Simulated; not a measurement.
# TlO3: one candidate of a structure search

Where does this trial cell of TlO3 go when cell and atoms are let free?

Program: an electronic-structure code. Level of theory: DFT PBE, scalar-relativistic, plane waves, PAW. These are calculated values, not measurements.

## (1) The structure to begin with

Symmetry: P4mm, No. 99, tetragonal system. The conventional cell has a = 4.253 Å, b = 4.253 Å, c = 17.000 Å, α = 90.00°, β = 90.00°, γ = 90.00°. Around Tl (site symmetry 4mm) lie 5 O at 2.10 to 2.17 Å. O (site symmetry 4mm) is surrounded by 1 Tl at 2.10 Å. O (site symmetry 2mm) has 2 Tl at 2.17 Å as nearest neighbours.

Structure file:

```cif
data_structure
_symmetry_space_group_name_H-M 'P4mm'
_symmetry_Int_Tables_number 99
_cell_length_a 4.2530
_cell_length_b 4.2530
_cell_length_c 17.0000
_cell_angle_alpha 90.000
_cell_angle_beta 90.000
_cell_angle_gamma 90.000
_cell_volume 307.49
loop_
_atom_site_label
_atom_site_type_symbol
_atom_site_symmetry_multiplicity
_atom_site_Wyckoff_symbol
_atom_site_fract_x
_atom_site_fract_y
_atom_site_fract_z
_atom_site_occupancy
Tl1 Tl 1 a 0.00000 0.00000 0.45068 1
O1 O 1 a 0.00000 0.00000 0.57396 1
O2 O 2 c 0.50000 0.00000 0.42604 1
```

The cell is invented: species swapped into a sheet modelled on a layer of InO3, with Tl on the In sites. Lengths come from tabulated atomic sizes and are only a guess.

Only a and b are periodic; c spans vacuum, so the box's volume, pressure and space group aren't properties of the sheet.

## (2) Probe: one point on a coarse mesh

Input file input.yaml:

```yaml
crystal:
  lattice:
    - [4.25296875, 0.0, 0.0]
    - [0.0, 4.25296875, 0.0]
    - [0.0, 0.0, 17.0]
  atoms:
    - { symbol: Tl, position: [0.0, 0.0, 0.45067709] }
    - { symbol: O, position: [0.0, 0.0, 0.57396495] }
    - { symbol: O, position: [0.5, 0.0, 0.42603505] }
    - { symbol: O, position: [0.0, 0.5, 0.42603505] }
  periodic: [true, true, false]
basis:
  ecutwfc: 420
kpoints:
  mp_grid: { grid: [4, 4, 1] }
hamiltonian:
  xc: pbe
scf:
  occupations: { method: gaussian, width: 0.1 }
  lower_state_search: "off"
output:
  forces: true
  stress: true
  eigenvalues: true
```

Command:

```console
> dft run input.yaml --threads 1 --pin off --max-ram 2048MiB --backend cpu --events-out ev --progress --plain --runs-dir out
```

What it wrote, cut to the lines that bear on the results:

```text
[...]
SCF converged after 14 iterations
Free energy (F): -13134.358717 eV
[...]
E sigma→0 (E₀):  -13134.298224 eV
Entropy (-TS):   -0.120985 eV (-30.246 meV/atom)
Fermi energy:    -8.236092 eV
[...]
--- Forces (eV/Å), atoms counted from 1 ---
  atom   1  Tl     0.00000000     0.00000000     0.28705336
  atom   2  O      0.00000000     0.00000000     0.51061176
  atom   3  O     -0.00000000     0.00000000    -0.39886618
  atom   4  O     -0.00000000     0.00000000    -0.39886618
[...]
--- 2D stress c σ (N/m, compression-positive) ---
       -1.546436       0.000000       0.000000
        0.000000      -1.546436       0.000000
        0.000000       0.000000       0.000000
  P = ½ c Tr σ = -1.5464 N/m
--- Band table (eV; the first three rows and the last of 6) ---
  k-point 0: bands = ["-24.8871", "-24.4588", "-23.9246", "-17.6938", "-17.6938", "-17.4989", "-17.2569", "-16.4932", "-11.0623", "-11.0623", "-10.7519", "-8.5704", "-8.5704", "-8.5147", "-8.4294", "-8.2371", "-8.2371", "-6.5311", "-1.1318", "-0.6106"]
[...]
```

Wall time 7.1 s (1 thread of Arm Neoverse V1, shared host); peak memory 0.48 GiB.

The probe gives largest force 0.51 eV/Å, gap on this mesh none (metal). A guess like this is first relaxed loosely on the coarse mesh.

(Continued in part 2 of 4.)
